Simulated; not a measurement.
# B3SbPb: one candidate structure, part 3 of 4

Aim: relax B3SbPb from this start, tetragonal perovskite type (P4mm, No. 99), and see where it ends.

DFT PBE, scalar-relativistic, plane waves, PAW. The steps go on from the part before.

### Step 5. The relaxation

input.yaml

```yaml
crystal:
  lattice:
    - [3.1230435643, 0.0, 0.0]
    - [0.0, 3.1230435643, 0.0]
    - [0.0, 0.0, 9.3046342635]
  atoms:
    - { symbol: B, position: [0.5, 0.5, 0.3294863389] }
    - { symbol: B, position: [0.0, 0.5, 0.2498109928] }
    - { symbol: B, position: [0.5, 0.0, 0.2498109928] }
    - { symbol: Sb, position: [0.0, 0.0, 0.0404169197] }
    - { symbol: Pb, position: [0.5, 0.5, 0.5904747557] }
basis:
  ecutwfc: 420
kpoints:
  mp_grid: { grid: [12, 12, 4] }
hamiltonian:
  xc: pbe
scf:
  occupations: { method: gaussian, width: 0.1 }
output:
  forces: true
  stress: true
  eigenvalues: true
relax:
  adjacent_minimum: "off"
  f_tol: 0.01
  max_steps: 80
  cell: { stress_tol: 0.05 }
```

Started as:

```
$ dft run input.yaml --threads 1 --pin off --max-ram 2560MiB --backend cpu --events-out ev --progress --plain --runs-dir out
```

The program printed:

```text
Warning: RAYON_NUM_THREADS=1 ignored (pool sized by the plan → 1); use --threads N
Engine: dft, aarch64-unknown-linux-gnu
Pseudopotentials: kind: paw
Pseudopotential: B, paw, valence charge 3, recommended cutoff 420 eV (normal), B.paw
Pseudopotential: Sb, paw, valence charge 15, recommended cutoff 420 eV (normal), Sb.paw
Pseudopotential: Pb, paw, valence charge 14, recommended cutoff 420 eV (normal), Pb.paw
Functional definition: PBE
  parameter kappa = 0.804
  parameter beta = 0.06672455060314922
  exchange = pbe_x(kappa = kappa, mu = beta*pi^2/3)
  correlation = pbe_c(beta = beta)
Crystal: 5 atoms, lattice volume = 90.752 Å³
Basis set: ecut = 420 eV, 1815 PW (Γ), exchange–correlation on 48×48×128 points (8 copies of the dense FFT grid, shifted against one another)
Bands: 24, of which v1, the nominal top of the filled ones, is band 19 counted from 1 (18 counted from 0)
Symmetry: 8 space group operations
Space group: P4mm (ITA 99), of the structure as read, at distance tolerance 4.5e-5 Å
k-points: 84 of 576 (time reversal used)
Non-local potential: B, projectors of the file, l = 0: 2, l = 1: 2, l = 2: 1
Non-local potential: Sb, projectors of the file, l = 0: 2, l = 1: 2, l = 2: 2, l = 3: 2
Non-local potential: Pb, projectors of the file, l = 0: 2, l = 1: 2, l = 2: 2, l = 3: 2
PAW form: soft (Blöchl's): semilocal exchange-correlation on the pseudo side does not see the compensation charge
PAW one-centre angular grid: B, 110 points (default); XC on 64 Gauss nodes
PAW one-centre angular grid: Sb, 590 points (default); XC on 64 Gauss nodes
PAW one-centre angular grid: Pb, 590 points (default); XC on 64 Gauss nodes
Initial density: superposition of atomic densities (neutral atoms: chi_scale 0, normalization atom), corrected by the library's trained network
Initial wavefunctions: pseudopotential atomic-orbital guess
Functional: x = pbe(κ = 0.804, μ = 0.2195149727645171), c = pbe(β = 0.06672455060314922)
SCF iter   1: F=—  HF=-18855.921217 eV  |F-HF|=—  |Δ(HF+E_count)|=         —  Δρ=6.82e-3  dr2=3.25e-1  ethr=1.77e-3  ⟨swp⟩=7.0  Hψ=10375  notcnv=0
preconditioner: auto → LDOS  [insulator: Δε(μ)=0.098 eV  Ē_g=12.558 eV  σ=0.100 eV  W_gap=0.50  n_scr=18 (ndim 8)  ℏωp=20.6 eV  f_vac=0.054  D(μ)=0.93/eV (n_scr^D=4)  ε∞_Penn≈3.7  β→1.0]
SCF iter   2: F=—  HF=-18855.908310 eV  |F-HF|=—  |Δ(HF+E_count)|=   1.29e-2  Δρ=5.64e-3  dr2=2.47e-1  ethr=8.56e-4  ⟨swp⟩=3.4  Hψ=4022  notcnv=0  defer=57
SCF iter   3: F=—  HF=-18855.878154 eV  |F-HF|=—  |Δ(HF+E_count)|=   3.02e-2  Δρ=1.10e-3  dr2=4.67e-3  ethr=6.49e-4  ⟨swp⟩=2.2  Hψ=2691  notcnv=0  defer=57
SCF iter   4: F=—  HF=-18855.877615 eV  |F-HF|=—  |Δ(HF+E_count)|=   5.39e-4  Δρ=2.29e-4  dr2=6.02e-5  ethr=1.23e-5  ⟨swp⟩=2.4  Hψ=3589  notcnv=0  defer=52
SCF iter   5: F=—  HF=-18855.877648 eV  |F-HF|=—  |Δ(HF+E_count)|=   3.37e-5  Δρ=8.48e-5  dr2=1.16e-5  ethr=1.58e-7  ⟨swp⟩=2.0  Hψ=3331  notcnv=0  defer=52
SCF iter   6: F=—  HF=-18855.877648 eV  |F-HF|=—  |Δ(HF+E_count)|=   1.08e-7  Δρ=2.44e-5  dr2=1.09e-6  ethr=3.05e-8  ⟨swp⟩=2.0  Hψ=3139  notcnv=0  defer=52
SCF iter   7: F=-18855.877648 eV  HF=-18855.877648 eV  |F-HF|=1.84e-9  |Δ(HF+E_count)|=   1.75e-8  Δρ=6.96e-6  dr2=4.69e-8  ethr=2.63e-10  ⟨swp⟩=7.2  Hψ=11262  notcnv=0
SCF 1 converged in 7 iterations: F = -18855.877648 eV  dr2 = 4.69e-8
relax step   1: F+E_penalty+E_count = -18855.87764814 eV  Δ(F+E_penalty+E_count) = +0.000e0 eV  max|allowed force component| = 6.696e-1 eV/Å  Δτ_max = 0.0000 Å  P = -0.118 GPa  Ω = 90.752 Å³  (7 SCF iters, dr2 threshold 1.00e-7 eV, accepted)
Crystal: 5 atoms, lattice volume = 86.692 Å³
Basis set: ecut = 420 eV, 1695 PW (Γ), exchange–correlation on 48×48×128 points (8 copies of the dense FFT grid, shifted against one another)
Initial density: handed on by an earlier stage of this run
Initial wavefunctions: those handed on with the density
iter 1 solved again at ethr=2.64e-4 eV; its pass at ethr=3.10e-3 eV (dr2=1.00e-1 eV) is discarded
SCF iter   1: F=—  HF=-18855.954845 eV  |F-HF|=—  |Δ(HF+E_count)|=         —  Δρ=7.21e-3  dr2=1.03e-1  ethr=2.64e-4  ⟨swp⟩=1.3  Hψ=12722  notcnv=0
preconditioner: auto → Kerker (q_TF=auto, 2.378 Å⁻¹)  [metal: Δε(μ)=0.115 eV  Ē_g=12.435 eV  σ=0.100 eV  W_gap=0.47  n_scr=18 (ndim 8)  ℏωp=21.1 eV  f_vac=0.000  D(μ)=0.90/eV (n_scr^D=4)]
SCF iter   2: F=—  HF=-18855.945693 eV  |F-HF|=—  |Δ(HF+E_count)|=   9.15e-3  Δρ=4.33e-3  dr2=4.24e-2  ethr=2.64e-4  ⟨swp⟩=1.0  Hψ=2018  notcnv=0
SCF iter   3: F=—  HF=-18855.939761 eV  |F-HF|=—  |Δ(HF+E_count)|=   5.93e-3  Δρ=6.28e-4  dr2=1.17e-3  ethr=1.12e-4  ⟨swp⟩=1.9  Hψ=2156  notcnv=0
SCF iter   4: F=—  HF=-18855.939676 eV  |F-HF|=—  |Δ(HF+E_count)|=   8.49e-5  Δρ=2.67e-4  dr2=3.32e-4  ethr=3.08e-6  ⟨swp⟩=2.4  Hψ=2782  notcnv=0
SCF iter   5: F=—  HF=-18855.939663 eV  |F-HF|=—  |Δ(HF+E_count)|=   1.29e-5  Δρ=1.13e-4  dr2=5.35e-5  ethr=8.74e-7  ⟨swp⟩=1.9  Hψ=2185  notcnv=0
SCF iter   6: F=—  HF=-18855.939663 eV  |F-HF|=—  |Δ(HF+E_count)|=   4.03e-8  Δρ=3.40e-5  dr2=3.79e-6  ethr=1.41e-7  ⟨swp⟩=2.2  Hψ=2497  notcnv=0
SCF iter   7: F=—  HF=-18855.939663 eV  |F-HF|=—  |Δ(HF+E_count)|=   1.45e-7  Δρ=1.27e-5  dr2=5.91e-7  ethr=1.32e-9  ⟨swp⟩=7.4  Hψ=9938  notcnv=0
SCF iter   8: F=-18855.939663 eV  HF=-18855.939663 eV  |F-HF|=2.97e-8  |Δ(HF+E_count)|=   1.10e-8  Δρ=4.44e-6  dr2=6.22e-8  ethr=1.32e-9  ⟨swp⟩=4.3  Hψ=6708  notcnv=0
SCF 2 converged in 8 iterations: F = -18855.939663 eV  dr2 = 6.22e-8
relax step   2: F+E_penalty+E_count = -18855.93966339 eV  Δ(F+E_penalty+E_count) = -6.202e-2 eV  max|allowed force component| = 2.858e-1 eV/Å  Δτ_max = 0.1674 Å  P = -0.665 GPa  Ω = 86.692 Å³  energy of the carried Pulay correction = +2.760e-3 eV  (8 SCF iters, dr2 threshold 5.00e-7 eV, accepted)
Crystal: 5 atoms, lattice volume = 86.261 Å³
Basis set: ecut = 420 eV, 1679 PW (Γ), exchange–correlation on 48×48×128 points (8 copies of the dense FFT grid, shifted against one another)
iter 1 solved again at ethr=1.96e-5 eV; its pass at ethr=3.10e-3 eV (dr2=7.43e-3 eV) is discarded
SCF iter   1: F=—  HF=-18855.954717 eV  |F-HF|=—  |Δ(HF+E_count)|=         —  Δρ=1.65e-3  dr2=7.60e-3  ethr=1.96e-5  ⟨swp⟩=1.6  Hψ=12633  notcnv=0
preconditioner: auto → Kerker (q_TF=auto, 2.380 Å⁻¹)  [metal: Δε(μ)=0.026 eV  Ē_g=12.487 eV  σ=0.100 eV  W_gap=0.15  n_scr=18 (ndim 8)  ℏωp=21.2 eV  f_vac=0.000  D(μ)=0.75/eV (n_scr^D=2)]
SCF iter   2: F=—  HF=-18855.953677 eV  |F-HF|=—  |Δ(HF+E_count)|=   1.04e-3  Δρ=8.09e-4  dr2=2.04e-3  ethr=1.96e-5  ⟨swp⟩=1.6  Hψ=2063  notcnv=0
SCF iter   3: F=—  HF=-18855.953282 eV  |F-HF|=—  |Δ(HF+E_count)|=   3.95e-4  Δρ=1.90e-4  dr2=8.50e-5  ethr=5.38e-6  ⟨swp⟩=1.9  Hψ=2133  notcnv=0
SCF iter   4: F=—  HF=-18855.953272 eV  |F-HF|=—  |Δ(HF+E_count)|=   1.01e-5  Δρ=7.44e-5  dr2=1.53e-5  ethr=2.24e-7  ⟨swp⟩=2.0  Hψ=2564  notcnv=0
SCF iter   5: F=—  HF=-18855.953271 eV  |F-HF|=—  |Δ(HF+E_count)|=   2.13e-7  Δρ=2.17e-5  dr2=2.41e-6  ethr=4.03e-8  ⟨swp⟩=2.4  Hψ=2680  notcnv=0
SCF iter   6: F=-18855.953271 eV  HF=-18855.953271 eV  |F-HF|=1.90e-7  |Δ(HF+E_count)|=   9.11e-8  Δρ=8.05e-6  dr2=2.93e-7  ethr=1.32e-9  ⟨swp⟩=6.8  Hψ=9538  notcnv=0
SCF 3 converged in 6 iterations: F = -18855.953271 eV  dr2 = 2.93e-7
relax step   3: F+E_penalty+E_count = -18855.95327123 eV  Δ(F+E_penalty+E_count) = -1.361e-2 eV  max|allowed force component| = 1.588e-1 eV/Å  Δτ_max = 0.0038 Å  P = -0.495 GPa  Ω = 86.261 Å³  energy of the carried Pulay correction = +3.060e-3 eV  (6 SCF iters, dr2 threshold 5.00e-7 eV, accepted)
[... from here on, the SCF cycles and remarks between the steps are left out ...]
relax step   4: F+E_penalty+E_count = -18855.95688609 eV  Δ(F+E_penalty+E_count) = -3.615e-3 eV  max|allowed force component| = 6.708e-2 eV/Å  Δτ_max = 0.0352 Å  P = -0.110 GPa  Ω = 84.931 Å³  energy of the carried Pulay correction = +3.997e-3 eV  (6 SCF iters, dr2 threshold 5.00e-7 eV, accepted)
relax step   5: F+E_penalty+E_count = -18855.95735247 eV  Δ(F+E_penalty+E_count) = -4.664e-4 eV  max|allowed force component| = 5.088e-2 eV/Å  Δτ_max = 0.0079 Å  P = -0.017 GPa  Ω = 84.682 Å³  energy of the carried Pulay correction = +4.174e-3 eV  (5 SCF iters, dr2 threshold 2.81e-7 eV, accepted)
relax step   6: F+E_penalty+E_count = -18855.95742354 eV  Δ(F+E_penalty+E_count) = -7.107e-5 eV  max|allowed force component| = 1.594e-2 eV/Å  Δτ_max = 0.0038 Å  P = +0.096 GPa  Ω = 84.730 Å³  energy of the carried Pulay correction = +4.139e-3 eV  (5 SCF iters, dr2 threshold 1.62e-7 eV, accepted)
relax step   7: F+E_penalty+E_count = -18855.95736088 eV  Δ(F+E_penalty+E_count) = +6.266e-5 eV  max|allowed force component| = 2.532e-2 eV/Å  Δτ_max = 0.0032 Å  P = -0.081 GPa  Ω = 84.823 Å³  energy of the carried Pulay correction = +4.073e-3 eV  (5 SCF iters, dr2 threshold 3.14e-8 eV, accepted)
relax step   8: F+E_penalty+E_count = -18855.95742194 eV  Δ(F+E_penalty+E_count) = -6.106e-5 eV  max|allowed force component| = 7.272e-4 eV/Å  Δτ_max = 0.0013 Å  P = +0.000 GPa  Ω = 84.786 Å³  energy of the carried Pulay correction = +4.099e-3 eV  (4 SCF iters, dr2 threshold 4.01e-8 eV, accepted)
relax step   9: F+E_penalty+E_count = -18855.95433961 eV  Δ(F+E_penalty+E_count) = +3.082e-3 eV  max|allowed force component| = 1.263e-3 eV/Å  Δτ_max = 0.0000 Å  P = -0.041 GPa  Ω = 84.786 Å³  stress off target by 5.75e-2 GPa  SCF on the basis re-selected at this cell (its energy is not comparable with the rows above)  (6 SCF iters)
relax step  10: F+E_penalty+E_count = -18855.95445278 eV  Δ(F+E_penalty+E_count) = -1.132e-4 eV  max|allowed force component| = 5.413e-4 eV/Å  Δτ_max = 0.0034 Å  P = -0.003 GPa  Ω = 84.655 Å³  energy of the carried Pulay correction = +8.816e-5 eV  (6 SCF iters, dr2 threshold 8.25e-9 eV, accepted)
iter 1 solved again at ethr=2.21e-7 eV; its pass at ethr=3.10e-3 eV (dr2=8.38e-5 eV) is discarded
SCF iter   1: F=—  HF=-18855.954359 eV  |F-HF|=—  |Δ(HF+E_count)|=         —  Δρ=3.60e-6  dr2=3.28e-9  ethr=2.21e-7  ⟨swp⟩=3.3  Hψ=16004  notcnv=0
eigensolver tolerance schedule: the retry pair's looser diagonalisation over-reported the residual by 25588.75 of it (diagonalisation noise at an unbounded share of the residual, at the tolerance the schedule requests for it); recorded, not acted on — ethr = c·dr2/N_el stays at c = 1.0e-1
preconditioner: auto → Kerker (q_TF=auto, 2.387 Å⁻¹)  [metal: Δε(μ)=0.041 eV  Ē_g=12.528 eV  σ=0.100 eV  W_gap=0.23  n_scr=18 (ndim 8)  ℏωp=21.4 eV  f_vac=0.000  D(μ)=0.79/eV (n_scr^D=2)]
SCF iter   2: F=—  HF=-18855.954369 eV  |F-HF|=—  |Δ(HF+E_count)|=   1.02e-5  Δρ=2.14e-6  dr2=1.75e-9  ethr=8.62e-12  ⟨swp⟩=3.8  Hψ=5515  notcnv=0
SCF iter   3: F=—  HF=-18855.954369 eV  |F-HF|=—  |Δ(HF+E_count)|=   1.10e-9  Δρ=1.33e-6  dr2=9.71e-10  ethr=4.60e-12  ⟨swp⟩=2.0  Hψ=3531  notcnv=0
SCF iter   4: F=—  HF=-18855.954369 eV  |F-HF|=—  |Δ(HF+E_count)|=  9.20e-10  Δρ=3.18e-7  dr2=2.06e-10  ethr=2.56e-12  ⟨swp⟩=2.0  Hψ=3611  notcnv=0
SCF iter   5: F=-18855.954369 eV  HF=-18855.954369 eV  |F-HF|=3.64e-12  |Δ(HF+E_count)|=  2.91e-11  Δρ=8.57e-8  dr2=2.24e-11  ethr=1.00e-12  ⟨swp⟩=4.4  Hψ=9126  notcnv=0
SCF 11 converged in 5 iterations: F = -18855.954369 eV  dr2 = 2.24e-11
relax step  11: F+E_penalty+E_count = -18855.95436940 eV  Δ(F+E_penalty+E_count) = +8.337e-5 eV  max|allowed force component| = 5.501e-4 eV/Å  Δτ_max = 0.0000 Å  P = -0.003 GPa  Ω = 84.655 Å³  stress off target by 4.78e-3 GPa  SCF on the basis re-selected at this cell (its energy is not comparable with the rows above)  (5 SCF iters)
basis re-selected at this cell: Δ(F+E_penalty+E_count) = +8.337e-5 eV, ΔP = -0.000 GPa vs the last step (what re-selecting the basis moved, of the pressure what is left beyond the Pulay correction that the steps carried, after the strain that the cell walked since its last selection, with what the two solves' SCF thresholds leave and, on support functions, any second-order correction that the steps lacked; it is no measure of the basis error at this ecutwfc). This SCF's stress stands 4.78e-3 GPa from its target on what of the cell is left free (relax.cell.stress_tol is 5.00e-2 GPa) and its largest allowed force component is 5.50e-4 eV/Å (relax.f_tol is 1.00e-2 eV/Å): within both
SCF converged after 5 iterations
Free energy (F): -18855.954369 eV
Harris-Foulkes:  -18855.954369 eV  (|F-HF|=3.64e-12)
Internal energy: -18855.950414 eV  (E = F + TS)
E sigma→0 (E₀):  -18855.952392 eV
Entropy (-TS):   -0.003955 eV (-0.791 meV/atom)
Fermi energy:    9.850194 eV
--- Per-component energies (eV) ---
  E_band       = -193.073444
  E_kinetic    = 637.955336
  E_local      = -2899.496842  (includes V_loc(G=0)·N_el)
  E_nonlocal   = 747.247244
  E_hartree    = 1251.167189
  E_xc         = -453.499370
  E_vxc        = -340.615979  (∫ρ·V_xc dr)
  E_paw        = -15218.608435  (= ΣΔE_a)
  E_vpaw       = -840.497601  (= ΣTr[D̂ρ^β])
  E_aug_tail   = 0.000040  (compensation charges beyond the density's cutoff)
  E_ewald      = -2920.715575
  E_smearing   = -0.003955  (= −TS)
  E_closure    = -0.000000  (closes the sum)
  Σ components = -18855.954369   (vs F -18855.954369, Δ=0.00e0)
--- Forces (eV/Å), atoms counted from 1 ---
  atom   1  B     -0.00000000    -0.00000000     0.00023609
  atom   2  B      0.00000000     0.00000000    -0.00005254
  atom   3  B     -0.00000000    -0.00000000    -0.00005254
  atom   4  Sb     0.00000000     0.00000000    -0.00054991
  atom   5  Pb     0.00000000     0.00000000     0.00041986
  max |Σ_I F_I| component: 9.57e-7 eV/Å
--- Stress (GPa, compression-positive) ---
       -0.002208      -0.000000      -0.000000
       -0.000000      -0.002208       0.000000
       -0.000000       0.000000      -0.004782
  P = ⅓ Tr σ = -0.0031 GPa (-0.031 kbar)
--- Band table (eV; the first three rows and the last of 84) ---
  k-point 0: bands = ["-19.7660", "-19.6450", "-19.5748", "-19.5723", "-19.5723", "-7.3435", "-6.9787", "-6.5533", "-6.5533", "-6.5056", "-4.7637", "-1.6482", "-0.6835", "4.4361", "5.4902", "5.4902", "6.8790", "11.1061", "13.1103", "13.1231", "13.1231", "13.2345", "14.4974", "15.3809"]
  k-point 1: bands = ["-19.7660", "-19.6450", "-19.5748", "-19.5723", "-19.5723", "-7.3435", "-6.9784", "-6.5533", "-6.5533", "-6.5056", "-4.7597", "-1.7837", "-0.4511", "3.9380", "5.4904", "5.4904", "7.7169", "11.1060", "11.9775", "13.1030", "13.1030", "13.2349", "14.1876", "16.3508"]
  k-point 2: bands = ["-19.7660", "-19.6450", "-19.5748", "-19.5723", "-19.5723", "-7.3435", "-6.9781", "-6.5533", "-6.5533", "-6.5056", "-4.7558", "-1.8866", "-0.2387", "3.5455", "5.4905", "5.4905", "8.7586", "10.7412", "11.1059", "13.0835", "13.0835", "13.2353", "14.1409", "16.5447"]
  k-point 83: bands = ["-19.6837", "-19.6256", "-19.6256", "-19.5489", "-19.4974", "-7.0651", "-6.7995", "-6.7995", "-6.5384", "-6.2431", "0.2102", "1.7462", "2.2476", "2.2476", "4.8791", "5.6623", "5.6654", "5.6654", "9.2532", "9.2532", "9.7521", "10.9589", "10.9589", "12.0631"]
--- Relaxed structure (9 steps of the walk, 9 accepted, 2 SCFs on fresh bases) ---
  F+E_penalty+E_count = -18855.95436940 eV   max|allowed force component| = 5.501e-4 eV/Å   (the final SCF, on the basis selected at the relaxed cell)
  cell:  # Å, volume = 84.6545 Å³
    - [3.081083793064904, 4.015330695466526e-34, 2.355660674673695e-32]
    - [-1.3384435651555086e-34, 3.081083793064904, 0.0]
    - [7.018333422339315e-32, 0.0, 8.917501980053304]
  atoms:
    - { symbol: B, position: [0.5, 0.5, 0.3339768838775877] }
    - { symbol: B, position: [2.232394859418002e-33, 0.5, 0.2488417403691354] }
    - { symbol: B, position: [0.5, 7.387058296500344e-67, 0.2488417403691354] }
    - { symbol: Sb, position: [8.399231487644524e-33, -9.059701357463731e-83, 0.017953191644437226] }
    - { symbol: Pb, position: [0.5, 0.5, 0.6103864436397043] }
```

It took 3.5 min on 1 thread of Arm Neoverse V1, shared host; peak memory 0.41 GiB.

Step by step:

| step | E - E(step 1) (eV/cell) | largest force component (eV/Å) | pressure (GPa) | volume (Å³) |
| --- | --- | --- | --- | --- |
| 1 | 0.0000 | 0.6696 | -0.12 | 90.75 |
| 2 | -0.0620 | 0.2858 | -0.67 | 86.69 |
| 3 | -0.0756 | 0.1588 | -0.49 | 86.26 |
| 4 | -0.0792 | 0.0671 | -0.11 | 84.93 |
| 5 | -0.0797 | 0.0509 | -0.02 | 84.68 |
| 6 | -0.0798 | 0.0159 | 0.10 | 84.73 |
| 7 | -0.0797 | 0.0253 | -0.08 | 84.82 |
| 8 | -0.0798 | 0.0007 | 0.00 | 84.79 |
| 9 | -0.0767 | 0.0013 | -0.04 | 84.79 |
| 10 | -0.0768 | 0.0005 | 0.00 | 84.65 |
| 11 | -0.0767 | 0.0006 | 0.00 | 84.65 |

Step 1 is the start. Steps 9, 11 each repeat the geometry before them on a plane-wave basis chosen anew, so the energy can jump there without any move.

|  | before | after | change |
| --- | --- | --- | --- |
| a (Å) | 3.123 | 3.081 | -1.3 % |
| b (Å) | 3.123 | 3.081 | -1.3 % |
| c (Å) | 9.305 | 8.918 | -4.2 % |
| volume (Å³/atom) | 18.15 | 16.93 | -6.7 % |
| shortest distance (Å) | 1.729 | 1.717 | -0.6 % |
| space group (0.01 Å) | P4mm | P4mm | same |

Forces and stress were held to the start's 8 operations: a distortion of lower symmetry was not tested.

### Step 6. Changing settings: mp_grid.grid [10, 10, 3]

input.yaml

```yaml
crystal:
  lattice:
    - [3.0810837931, 0.0, 0.0]
    - [0.0, 3.0810837931, 0.0]
    - [0.0, 0.0, 8.9175019801]
  atoms:
    - { symbol: B, position: [0.5, 0.5, 0.3339768839] }
    - { symbol: B, position: [0.0, 0.5, 0.2488417404] }
    - { symbol: B, position: [0.5, 0.0, 0.2488417404] }
    - { symbol: Sb, position: [0.0, 0.0, 0.0179531916] }
    - { symbol: Pb, position: [0.5, 0.5, 0.6103864436] }
basis:
  ecutwfc: 420
kpoints:
  mp_grid: { grid: [10, 10, 3] }
hamiltonian:
  xc: pbe
scf:
  occupations: { method: gaussian, width: 0.1 }
output:
  forces: true
  eigenvalues: true
  stress: true
```

Started as:

```
$ dft run input.yaml --threads 1 --pin off --max-ram 2560MiB --backend cpu --events-out ev --progress --plain --runs-dir out
```

The program printed (excerpt; [...] marks lines left out):

```text
Warning: RAYON_NUM_THREADS=1 ignored (pool sized by the plan → 1); use --threads N
[...]
Pseudopotentials: kind: paw
Pseudopotential: B, paw, valence charge 3, recommended cutoff 420 eV (normal), B.paw
Pseudopotential: Sb, paw, valence charge 15, recommended cutoff 420 eV (normal), Sb.paw
Pseudopotential: Pb, paw, valence charge 14, recommended cutoff 420 eV (normal), Pb.paw
Functional definition: PBE
[...]
Crystal: 5 atoms, lattice volume = 84.655 Å³
[...]
  atom   2  B      0.00000000     0.00000000     0.06603433
  atom   3  B     -0.00000000     0.00000000     0.06603433
  atom   4  Sb    -0.00000000     0.00000000    -0.17916291
  atom   5  Pb     0.00000000     0.00000000     0.00416635
[...]
--- Stress (GPa, compression-positive) ---
        0.010185       0.000000      -0.000000
        0.000000       0.010185       0.000000
       -0.000000       0.000000       0.234307
  P = ⅓ Tr σ = 0.0849 GPa (0.849 kbar)
--- Band table (eV; the first three rows and the last of 42) ---
[... band rows left out ...]
[...]
```

Run time: 9.1 s. Hardware: 1 thread of Arm Neoverse V1, shared host; peak memory 0.34 GiB.

```
    run     ending  energy change  pressure (GPa)  gap (eV)  force (eV/Å)  cycles     time
 step 5  converged              0             0.0      0.00          0.00       -  3.5 min
variant  converged  -0.7 meV/atom             0.1      0.00          0.18       9    9.1 s
```

Changing the k-point mesh moves the energy by -0.7 meV/atom, and the largest force goes from 0.00 to 0.18 eV/Å. The energy is not variational in the mesh, so the sign tells nothing.

(Continued in part 4 of 4.)
